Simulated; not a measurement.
# CoC: a trial structure relaxed

Where does CoC go from the start given, caesium chloride type (Pm-3m, No. 221)?

Computed with an electronic-structure code (DFT PBE, scalar-relativistic, plane waves, PAW, unless a step's input says otherwise).

1 further run of the same task is left out (it didn't finish).

## 1. The structure to begin with

Symmetry: Pm-3m, No. 221, cubic system. Conventional cell: a = 2.624 Å, b = 2.624 Å, c = 2.624 Å, α = 90.00°, β = 90.00°, γ = 90.00°. Co (site symmetry m-3m) has 8 C at 2.27 Å as nearest neighbours. C (site symmetry m-3m) has 8 Co at 2.27 Å as nearest neighbours.

Coordinates:

```xyz
2
Lattice="2.6242 0.0000 0.0000 0.0000 2.6242 0.0000 0.0000 0.0000 2.6242" Properties=species:S:1:pos:R:3 pbc="T T T"
Co    0.0000    0.0000    0.0000
C     1.3121    1.3121    1.3121
```

## 2. A first look at the start

Input file input.yaml:

```yaml
crystal:
  lattice:
    - [2.6242483235, 0.0, 0.0]
    - [0.0, 2.6242483235, 0.0]
    - [0.0, 0.0, 2.6242483235]
  atoms:
    - { symbol: Co, position: [0.0, 0.0, 0.0], spin: 3.0 }
    - { symbol: C, position: [0.5, 0.5, 0.5] }
basis:
  ecutwfc: 420
kpoints:
  mp_grid: { grid: [6, 6, 6] }
hamiltonian:
  xc: pbe
scf:
  occupations: { method: gaussian, width: 0.1 }
  lower_state_search: "off"
output:
  forces: true
  stress: true
  eigenvalues: true
  populations: true
magnetization:
  spin_polarized: true
```

Started as:

```sh
$ dft run input.yaml --threads 1 --pin off --max-ram 2560MiB --backend cpu --events-out ev --progress --plain --runs-dir out
```

Standard output, shortened:

```text
[...]
SCF converged after 13 iterations
Magnetization: 0.8440 μB (10.9220 up, 10.0780 down)
Absolute magnetization: 0.8848 μB (∫|ρ↑−ρ↓|, with the PAW one-centre terms)
Spin contamination: 0.0165 ħ² per cell (⟨S²⟩ above its minimum at these occupations)
Per-site moments (μB) at R_I (Å): [(0.8103917227377136, 0.9374746070207611), (0.045522342195559395, 0.9374746070207611)]
Free energy (F): -5374.356336 eV
[...]
E sigma→0 (E₀):  -5374.352936 eV
Entropy (-TS):   -0.006800 eV (-3.400 meV/atom)
Fermi energy:    15.354459 eV
[...]
--- Forces (eV/Å), atoms counted from 1 ---
  atom   1  Co     0.00000000     0.00000000     0.00000000
  atom   2  C      0.00000000     0.00000000    -0.00000000
[...]
--- Stress (GPa, compression-positive) ---
      -32.016453       0.000000       0.000000
        0.000000     -32.016453       0.000000
        0.000000       0.000000     -32.016453
  P = ⅓ Tr σ = -32.0165 GPa (-320.165 kbar)
--- Band table (eV; the first three rows and the last of 40) ---
  k-point 0 ↑: bands = ["-80.2873", "-43.5131", "-43.5131", "-43.5131", "0.8039", "11.7553", "11.7553", "14.3371", "14.3371", "14.3371", "16.2694", "16.2694", "16.2694", "23.5475", "29.5898", "29.5898"]
[...]
--- Löwdin populations: 2 sites ---
  site symbol       q [e]    m [muB]
     0     Co     16.2311     0.7869
     1      C      4.6641     0.0696
  spilling = 0.004992 (of n_electrons = 21.000000)
```

It took 1.8 s on 1 thread of Arm Neoverse V1, shared host; peak memory 0.25 GiB.

By site:

```tsv
atom	moment in the atom's sphere (μB)	Löwdin electrons
Co1	0.81	16.23
C2	0.05	4.66
```

From the probe: pressure -32.0 GPa, largest force 0.00 eV/Å, gap on this mesh none (metal). With stress or forces this large, a rough relaxation on a coarse mesh goes ahead of the careful one.

## 3. A loose first relaxation

Changes to input.yaml since step 2:

```diff
@@ -6,3 +6,3 @@
   atoms:
-    - { symbol: Co, position: [0.0, 0.0, 0.0], spin: 3.0 }
+    - { symbol: Co, position: [0.0, 0.0, 0.0], spin: 0.89 }
     - { symbol: C, position: [0.5, 0.5, 0.5] }
@@ -24 +24,6 @@
   spin_polarized: true
+relax:
+  adjacent_minimum: "off"
+  f_tol: 0.04
+  max_steps: 70
+  cell: { stress_tol: 0.4 }
```

Started as:

```sh
$ dft run input.yaml --threads 1 --pin off --max-ram 2560MiB --backend cpu --events-out ev --progress --plain --runs-dir out
```

Standard output:

```text
Warning: RAYON_NUM_THREADS=1 ignored (pool sized by the plan → 1); use --threads N
Engine: dft, aarch64-unknown-linux-gnu
Pseudopotentials: kind: paw
Pseudopotential: Co, paw, valence charge 17, recommended cutoff 420 eV (normal), Co.paw
Pseudopotential: C, paw, valence charge 4, recommended cutoff 420 eV (normal), C.paw
Functional definition: PBE
  parameter kappa = 0.804
  parameter beta = 0.06672455060314922
  exchange = pbe_x(kappa = kappa, mu = beta*pi^2/3)
  correlation = pbe_c(beta = beta)
Crystal: 2 atoms, lattice volume = 18.072 Å³
Basis set: ecut = 420 eV, 365 PW (Γ), exchange–correlation on 36×36×36 points (8 copies of the dense FFT grid, shifted against one another)
Bands: 15, of which v1, the nominal top of the filled ones, is band 11 counted from 1 (10 counted from 0)
Symmetry: 48 space group operations
Space group: Pm-3m (ITA 221), of the structure as read, at distance tolerance 2.6e-5 Å
Magnetic group: BNS 221.92 (UNI 1594), of the structure as read, at distance tolerance 2.6e-5 Å
k-points: 20 of 216
Non-local potential: Co, projectors of the file, l = 0: 3, l = 1: 2, l = 2: 3, l = 3: 1
Non-local potential: C, projectors of the file, l = 0: 2, l = 1: 2, l = 2: 1
PAW form: soft (Blöchl's): semilocal exchange-correlation on the pseudo side does not see the compensation charge
PAW one-centre angular grid: Co, 590 points (default); XC on 64 Gauss nodes
PAW one-centre angular grid: C, 110 points (default); XC on 64 Gauss nodes
Initial density: superposition of atomic densities (chi_scale 0.1, normalization cell)
Starting moments: Σ|m| = 0.89 μB on 1 of 2 sites
Initial wavefunctions: pseudopotential atomic-orbital guess
Functional: x = pbe(κ = 0.804, μ = 0.2195149727645171), c = pbe(β = 0.06672455060314922)
iter 1 solved again at ethr=9.68e-5 eV; its pass at ethr=3.10e-3 eV (dr2=2.03e-2 eV) is discarded
SCF iter   1: F=—  HF=-5374.304857 eV  |F-HF|=—  |Δ(HF+E_count)|=         —  Δρ=2.10e-2 (↑1.49e-2 ↓2.10e-2)  dr2=2.04e-2  dr2_m=3.99e-2  M=0.857 μB ∫|m|=0.866 μB  β_m=1.00  ethr=9.68e-5  ⟨swp⟩=1.0  Hψ=3498  notcnv=0
preconditioner: auto → none  [metal: Δε(μ)=0.060 eV  Ē_g=9.713 eV  σ=0.100 eV  W_gap=0.32  n_scr=6 (ndim 8)  ℏωp=31.5 eV  f_vac=0.000  D(μ)=1.49/eV (n_scr^D=18)  sad-step TF]
SCF iter   2: F=—  HF=-5374.319512 eV  |F-HF|=—  |Δ(HF+E_count)|=   1.47e-2  Δρ=8.40e-3 (↑7.28e-3 ↓8.40e-3)  dr2=1.40e-2  dr2_m=9.41e-4  M=0.855 μB ∫|m|=0.886 μB  β_m=1.00  ethr=9.68e-5  ⟨swp⟩=2.2  Hψ=1121  notcnv=0
SCF iter   3: F=—  HF=-5374.338847 eV  |F-HF|=—  |Δ(HF+E_count)|=   1.93e-2  Δρ=1.06e-2 (↑1.06e-2 ↓9.69e-3)  dr2=4.74e-2  dr2_m=3.61e-4  M=0.874 μB ∫|m|=0.904 μB  β_m=1.00  ethr=6.66e-5  ⟨swp⟩=2.0  Hψ=994  notcnv=0
SCF iter   4: F=—  HF=-5374.344701 eV  |F-HF|=—  |Δ(HF+E_count)|=   5.85e-3  Δρ=4.17e-3 (↑4.17e-3 ↓3.93e-3)  dr2=6.70e-3  dr2_m=3.51e-5  M=0.871 μB ∫|m|=0.906 μB  β_m=1.00  ethr=6.66e-5  ⟨swp⟩=1.1  Hψ=716  notcnv=0
SCF iter   5: F=—  HF=-5374.349840 eV  |F-HF|=—  |Δ(HF+E_count)|=   5.14e-3  Δρ=2.55e-3 (↑2.47e-3 ↓2.55e-3)  dr2=2.45e-3  dr2_m=1.09e-5  M=0.869 μB ∫|m|=0.905 μB  β_m=0.30  ethr=3.19e-5  ⟨swp⟩=1.0  Hψ=701  notcnv=0
SCF iter   6: F=—  HF=-5374.352695 eV  |F-HF|=—  |Δ(HF+E_count)|=   2.86e-3  Δρ=1.06e-3 (↑1.06e-3 ↓6.30e-4)  dr2=2.54e-4  dr2_m=3.51e-5  M=0.864 μB ∫|m|=0.903 μB  β_m=0.30  ethr=1.16e-5  ⟨swp⟩=1.2  Hψ=609  notcnv=0  defer=1
SCF iter   7: F=—  HF=-5374.354280 eV  |F-HF|=—  |Δ(HF+E_count)|=   1.58e-3  Δρ=6.11e-4 (↑6.11e-4 ↓5.01e-4)  dr2=6.73e-6  dr2_m=4.87e-5  M=0.862 μB ∫|m|=0.902 μB  β_m=0.30  ethr=1.21e-6  ⟨swp⟩=1.8  Hψ=754  notcnv=0  defer=1
SCF iter   8: F=—  HF=-5374.355167 eV  |F-HF|=—  |Δ(HF+E_count)|=   8.86e-4  Δρ=6.16e-4 (↑6.16e-4 ↓5.86e-4)  dr2=2.29e-6  dr2_m=5.85e-5  M=0.860 μB ∫|m|=0.900 μB  β_m=0.30  ethr=3.20e-8  ⟨swp⟩=2.0  Hψ=1012  notcnv=0  defer=1
SCF iter   9: F=—  HF=-5374.355662 eV  |F-HF|=—  |Δ(HF+E_count)|=   4.95e-4  Δρ=7.11e-4 (↑7.11e-4 ↓5.24e-4)  dr2=4.89e-6  dr2_m=6.25e-5  M=0.859 μB ∫|m|=0.899 μB  β_m=0.30  ethr=1.09e-8  ⟨swp⟩=2.0  Hψ=1009  notcnv=0  defer=1
SCF iter  10: F=—  HF=-5374.355936 eV  |F-HF|=—  |Δ(HF+E_count)|=   2.74e-4  Δρ=6.13e-4 (↑6.13e-4 ↓6.06e-4)  dr2=2.01e-7  dr2_m=6.14e-5  M=0.857 μB ∫|m|=0.897 μB  β_m=0.30  ethr=1.09e-8  ⟨swp⟩=2.0  Hψ=1004  notcnv=0  defer=1
SCF iter  11: F=—  HF=-5374.356094 eV  |F-HF|=—  |Δ(HF+E_count)|=   1.58e-4  Δρ=5.98e-4 (↑5.98e-4 ↓5.85e-4)  dr2=2.10e-7  dr2_m=5.79e-5  M=0.855 μB ∫|m|=0.896 μB  β_m=0.30  ethr=9.58e-10  ⟨swp⟩=2.6  Hψ=1033  notcnv=0  defer=1
SCF iter  12: F=—  HF=-5374.356186 eV  |F-HF|=—  |Δ(HF+E_count)|=   9.17e-5  Δρ=5.70e-4 (↑5.70e-4 ↓5.62e-4)  dr2=5.05e-7  dr2_m=5.27e-5  M=0.854 μB ∫|m|=0.895 μB  β_m=0.30  ethr=9.58e-10  ⟨swp⟩=2.1  Hψ=1013  notcnv=0  defer=1
SCF iter  13: F=—  HF=-5374.356241 eV  |F-HF|=—  |Δ(HF+E_count)|=   5.46e-5  Δρ=5.41e-4 (↑5.41e-4 ↓5.29e-4)  dr2=8.28e-7  dr2_m=4.68e-5  M=0.853 μB ∫|m|=0.894 μB  β_m=0.30  ethr=9.58e-10  ⟨swp⟩=2.0  Hψ=1010  notcnv=0  defer=1
SCF iter  14: F=—  HF=-5374.356274 eV  |F-HF|=—  |Δ(HF+E_count)|=   3.32e-5  Δρ=5.12e-4 (↑5.12e-4 ↓4.91e-4)  dr2=1.40e-6  dr2_m=4.06e-5  M=0.852 μB ∫|m|=0.893 μB  β_m=0.30  ethr=9.58e-10  ⟨swp⟩=2.0  Hψ=1017  notcnv=0  defer=1
SCF iter  15: F=—  HF=-5374.356295 eV  |F-HF|=—  |Δ(HF+E_count)|=   2.08e-5  Δρ=4.77e-4 (↑4.77e-4 ↓4.49e-4)  dr2=1.30e-6  dr2_m=3.46e-5  M=0.851 μB ∫|m|=0.892 μB  β_m=0.30  ethr=9.58e-10  ⟨swp⟩=2.0  Hψ=1006  notcnv=0  defer=1
SCF iter  16: F=—  HF=-5374.356308 eV  |F-HF|=—  |Δ(HF+E_count)|=   1.32e-5  Δρ=4.40e-4 (↑4.40e-4 ↓4.10e-4)  dr2=1.20e-6  dr2_m=2.91e-5  M=0.850 μB ∫|m|=0.891 μB  β_m=0.30  ethr=9.58e-10  ⟨swp⟩=2.0  Hψ=1005  notcnv=0  defer=1
SCF iter  17: F=—  HF=-5374.356316 eV  |F-HF|=—  |Δ(HF+E_count)|=   8.64e-6  Δρ=3.91e-4 (↑3.91e-4 ↓3.73e-4)  dr2=3.32e-7  dr2_m=2.40e-5  M=0.849 μB ∫|m|=0.891 μB  β_m=0.30  ethr=9.58e-10  ⟨swp⟩=2.3  Hψ=963  notcnv=0  defer=1
SCF iter  18: F=—  HF=-5374.356322 eV  |F-HF|=—  |Δ(HF+E_count)|=   5.77e-6  Δρ=3.65e-4 (↑3.65e-4 ↓3.38e-4)  dr2=8.33e-7  dr2_m=1.98e-5  M=0.849 μB ∫|m|=0.890 μB  β_m=0.30  ethr=9.58e-10  ⟨swp⟩=2.4  Hψ=941  notcnv=0  defer=1
Mixer restart at iter 18: flushing history
spin-set hold released at iteration 18 (site moments' squared step at or under half its running peak, from the soft ceiling on): the magnetisation degrees of freedom join the quasi-Newton model from the next iteration; the mixer history was flushed
SCF iter  19: F=—  HF=-5374.356326 eV  |F-HF|=—  |Δ(HF+E_count)|=   4.04e-6  Δρ=3.64e-4 (↑2.59e-4 ↓3.64e-4)  dr2=1.50e-6  dr2_m=1.59e-5  M=0.848 μB ∫|m|=0.889 μB  β_m=0.65  ethr=9.58e-10  ⟨swp⟩=2.2  Hψ=941  notcnv=0  defer=1
SCF iter  20: F=—  HF=-5374.356341 eV  |F-HF|=—  |Δ(HF+E_count)|=   1.47e-5  Δρ=6.37e-4 (↑6.37e-4 ↓2.23e-4)  dr2=9.29e-5  dr2_m=1.05e-5  M=0.846 μB ∫|m|=0.888 μB  β_m=0.11  ethr=9.58e-10  ⟨swp⟩=3.0  Hψ=1103  notcnv=0  defer=1  recentre
SCF iter  21: F=—  HF=-5374.356330 eV  |F-HF|=—  |Δ(HF+E_count)|=   1.12e-5  Δρ=2.74e-4 (↑2.51e-4 ↓2.74e-4)  dr2=1.28e-7  dr2_m=1.12e-5  M=0.847 μB ∫|m|=0.889 μB  β_m=0.35  ethr=9.58e-10  ⟨swp⟩=2.9  Hψ=1073  notcnv=0  defer=1
SCF iter  22: F=—  HF=-5374.356336 eV  |F-HF|=—  |Δ(HF+E_count)|=   6.12e-6  Δρ=6.69e-5 (↑6.57e-5 ↓6.69e-5)  dr2=2.45e-8  dr2_m=6.96e-7  M=0.845 μB ∫|m|=0.886 μB  β_m=0.53  ethr=6.10e-10  ⟨swp⟩=2.0  Hψ=1008  notcnv=0  defer=1
iter 23 did not close the SCF: its close was put off until two iterations running show no level that it waits for move by more than its bar (scf_convergence_deferred on its scf_iter line)
SCF iter  23: F=-5374.356336 eV  HF=-5374.356336 eV  |F-HF|=4.18e-9  |Δ(HF+E_count)|=   4.11e-7  Δρ=6.93e-6 (↑6.93e-6 ↓3.31e-6)  dr2=1.75e-9  dr2_m=3.94e-9  M=0.844 μB ∫|m|=0.885 μB  β_m=0.76  ethr=1.17e-10  ⟨swp⟩=5.3  Hψ=2478  notcnv=0
iter 24 did not close the SCF: its close was put off until two iterations running show no level that it waits for move by more than its bar (scf_convergence_deferred on its scf_iter line)
SCF iter  24: F=-5374.356336 eV  HF=-5374.356336 eV  |F-HF|=1.36e-10  |Δ(HF+E_count)|=   6.89e-9  Δρ=1.54e-6 (↑1.54e-6 ↓1.44e-6)  dr2=3.45e-10  dr2_m=2.00e-10  M=0.844 μB ∫|m|=0.885 μB  β_m=0.78  ethr=8.34e-12  ⟨swp⟩=1.1  Hψ=1757  notcnv=0
SCF iter  25: F=-5374.356336 eV  HF=-5374.356336 eV  |F-HF|=5.91e-11  |Δ(HF+E_count)|=  2.64e-10  Δρ=6.62e-7 (↑4.90e-7 ↓6.62e-7)  dr2=7.61e-11  dr2_m=2.13e-11  M=0.844 μB ∫|m|=0.885 μB  ethr=1.65e-12  ⟨swp⟩=1.0  Hψ=1746  notcnv=0
SCF 1 converged in 25 iterations: F = -5374.356336 eV  dr2 = 7.61e-11
relax step   1: F+E_penalty+E_count = -5374.35633626 eV  Δ(F+E_penalty+E_count) = +0.000e0 eV  max|allowed force component| = 3.287e-31 eV/Å  Δτ_max = 0.0000 Å  P = -32.017 GPa  Ω = 18.072 Å³  (25 SCF iters, dr2 threshold 1.00e-7 eV, accepted)
[... 19 lines left out ...]
relax step   2: F+E_penalty+E_count = -5374.60254147 eV  Δ(F+E_penalty+E_count) = -2.462e-1 eV  max|allowed force component| = 1.643e-30 eV/Å  Δτ_max = 0.0000 Å  P = -15.766 GPa  Ω = 16.486 Å³  energy of the carried Pulay correction = +3.234e-3 eV  (10 SCF iters, dr2 threshold 2.00e-7 eV, accepted)
[... 17 lines left out ...]
relax step   3: F+E_penalty+E_count = -5374.65656224 eV  Δ(F+E_penalty+E_count) = -5.402e-2 eV  max|allowed force component| = 2.235e-30 eV/Å  Δτ_max = 0.0000 Å  P = +4.788 GPa  Ω = 15.194 Å³  energy of the carried Pulay correction = +6.095e-3 eV  (10 SCF iters, dr2 threshold 2.00e-7 eV, accepted)
[... 12 lines left out ...]
relax step   4: F+E_penalty+E_count = -5374.65952737 eV  Δ(F+E_penalty+E_count) = -2.965e-3 eV  max|allowed force component| = 5.588e-31 eV/Å  Δτ_max = 0.0000 Å  P = -0.348 GPa  Ω = 15.458 Å³  energy of the carried Pulay correction = +5.493e-3 eV  (8 SCF iters, dr2 threshold 2.00e-7 eV, accepted)
[... 12 lines left out ...]
relax step   5: F+E_penalty+E_count = -5374.65574583 eV  Δ(F+E_penalty+E_count) = +3.782e-3 eV  max|allowed force component| = 4.437e-31 eV/Å  Δτ_max = 0.0000 Å  P = -0.504 GPa  Ω = 15.458 Å³  stress off target by 5.04e-1 GPa  SCF on the basis re-selected at this cell (its energy is not comparable with the rows above)  (8 SCF iters)
[... 10 lines left out ...]
relax step   6: F+E_penalty+E_count = -5374.65585458 eV  Δ(F+E_penalty+E_count) = -1.087e-4 eV  max|allowed force component| = 6.728e-31 eV/Å  Δτ_max = 0.0000 Å  P = +0.001 GPa  Ω = 15.431 Å³  energy of the carried Pulay correction = +6.587e-5 eV  (5 SCF iters, dr2 threshold 2.00e-7 eV, accepted)
[... 7 lines left out ...]
relax step   7: F+E_penalty+E_count = -5374.65585460 eV  Δ(F+E_penalty+E_count) = -2.598e-8 eV  max|allowed force component| = 4.273e-31 eV/Å  Δτ_max = 0.0000 Å  P = -0.008 GPa  Ω = 15.431 Å³  stress off target by 7.90e-3 GPa  SCF on the basis re-selected at this cell (its energy is not comparable with the rows above)  (4 SCF iters)
basis re-selected at this cell: Δ(F+E_penalty+E_count) = -2.598e-8 eV, ΔP = -0.008 GPa vs the last step (what re-selecting the basis moved, of the pressure what is left beyond the Pulay correction that the steps carried, after the strain that the cell walked since its last selection, with what the two solves' SCF thresholds leave and, on support functions, any second-order correction that the steps lacked; it is no measure of the basis error at this ecutwfc). This SCF's stress stands 7.90e-3 GPa from its target on what of the cell is left free (relax.cell.stress_tol is 4.00e-1 GPa) and its largest allowed force component is 4.27e-31 eV/Å (relax.f_tol is 4.00e-2 eV/Å): within both
SCF converged after 4 iterations
Magnetization: 0.8877 μB (10.9439 up, 10.0561 down)
Absolute magnetization: 0.9036 μB (∫|ρ↑−ρ↓|, with the PAW one-centre terms)
Spin contamination: 0.0091 ħ² per cell (⟨S²⟩ above its minimum at these occupations)
Per-site moments (μB) at R_I (Å): [(0.7716822361781895, 0.8893723875318565), (0.10454414417268434, 0.8893723875318565)]
Free energy (F): -5374.655855 eV
Harris-Foulkes:  -5374.655855 eV  (|F-HF|=8.00e-10)
Internal energy: -5374.647985 eV  (E = F + TS)
E sigma→0 (E₀):  -5374.651920 eV
Entropy (-TS):   -0.007869 eV (-3.935 meV/atom)
Fermi energy:    19.032925 eV
--- Per-component energies (eV) ---
  E_band       = -207.886349
  E_kinetic    = 538.978037
  E_local      = -3045.032165  (includes V_loc(G=0)·N_el)
  E_nonlocal   = 482.792866
  E_hartree    = 1286.818998
  E_xc         = -206.891826
  E_vxc        = -264.690578  (∫ρ·V_xc dr)
  E_paw        = -1613.272372  (= ΣΔE_a)
  E_vpaw       = -493.573413  (= ΣTr[D̂ρ^β])
  E_aug_tail   = 0.000173  (compensation charges beyond the density's cutoff)
  E_ewald      = -2818.041697
  E_smearing   = -0.007869  (= −TS)
  E_closure    = 0.000000  (closes the sum)
  Σ components = -5374.655855   (vs F -5374.655855, Δ=0.00e0)
--- Forces (eV/Å), atoms counted from 1 ---
  atom   1  Co     0.00000000     0.00000000     0.00000000
  atom   2  C      0.00000000     0.00000000     0.00000000
  max |Σ_I F_I| component: 1.38e-30 eV/Å
--- Stress (GPa, compression-positive) ---
       -0.007896      -0.000000      -0.000000
       -0.000000      -0.007896       0.000000
       -0.000000       0.000000      -0.007896
  P = ⅓ Tr σ = -0.0079 GPa (-0.079 kbar)
--- Band table (eV; the first three rows and the last of 40) ---
  k-point 0 ↑: bands = ["-77.1452", "-40.3400", "-40.3400", "-40.3400", "2.6541", "14.3739", "14.3739", "17.6375", "17.6375", "17.6375", "19.6404", "19.6404", "19.6404", "29.4745", "34.0187"]
  k-point 1 ↑: bands = ["-77.1403", "-40.3862", "-40.3359", "-40.3359", "3.2352", "13.9343", "14.5081", "16.7591", "16.7591", "17.6689", "18.4948", "20.8113", "20.8113", "30.1883", "33.9777"]
  k-point 2 ↑: bands = ["-77.1307", "-40.4781", "-40.3278", "-40.3278", "4.8470", "11.6114", "14.7879", "15.7826", "15.7826", "17.7322", "18.1724", "22.5122", "22.5122", "31.0940", "33.8725"]
  k-point 19 ↓: bands = ["-76.1402", "-39.5585", "-39.5585", "-39.5585", "11.8460", "11.8460", "11.8460", "12.6184", "19.4731", "19.4731", "22.5504", "22.5504", "22.5504", "25.4041", "25.4041"]
--- Relaxed structure (5 steps of the walk, 5 accepted, 2 SCFs on fresh bases) ---
  F+E_penalty+E_count = -5374.65585460 eV   max|allowed force component| = 4.273e-31 eV/Å   (the final SCF, on the basis selected at the relaxed cell)
  cell:  # Å, volume = 15.4308 Å³
    - [2.4895970295822427, 7.503102075008606e-34, 5.817913373669775e-34]
    - [-1.4845709987984944e-34, 2.489597029582243, -2.5679065925163148e-34]
    - [8.385819966186088e-34, -1.2839532962581574e-34, 2.489597029582243]
  atoms:
    - { symbol: Co, position: [9.785303355329856e-35, -2.140535108978202e-35, -6.115814597081124e-36] }
    - { symbol: C, position: [0.5, 0.5000000000000001, 0.5000000000000001] }
--- Löwdin populations: 2 sites ---
  site symbol       q [e]    m [muB]
     0     Co     16.2377     0.7361
     1      C      4.6550     0.1597
  spilling = 0.005109 (of n_electrons = 21.000000)
```

It took 9.7 s on 1 thread of Arm Neoverse V1, shared host; peak memory 0.26 GiB.

Step by step:

```csv
step,energy from step 1 (eV/cell),largest force component (eV/Å),pressure (GPa),volume (Å³)
1,0.0000,0.0000,-32.02,18.07
2,-0.2462,0.0000,-15.77,16.49
3,-0.3002,0.0000,4.79,15.19
4,-0.3032,0.0000,-0.35,15.46
5,-0.2994,0.0000,-0.50,15.46
6,-0.2995,0.0000,0.00,15.43
7,-0.2995,0.0000,-0.01,15.43
```

Step 1 is the start. Steps 5, 7 each repeat the geometry before them on a plane-wave basis chosen anew, so the energy can jump there without any move.

|  | before | after | change |
| --- | --- | --- | --- |
| a (Å) | 2.624 | 2.490 | -5.1 % |
| b (Å) | 2.624 | 2.490 | -5.1 % |
| c (Å) | 2.624 | 2.490 | -5.1 % |
| volume (Å³/atom) | 9.04 | 7.72 | -14.6 % |
| shortest distance (Å) | 2.273 | 2.156 | -5.1 % |
| space group (0.01 Å) | Pm-3m | Pm-3m | same |

The run keeps the 48 symmetry operations of the start, so it could not have lowered the symmetry.

Site by site:

```tsv
atom	moment in the atom's sphere (μB)	Löwdin electrons
Co1	0.77	16.24
C2	0.10	4.65
```

(Part 1 of 2 ends here.)
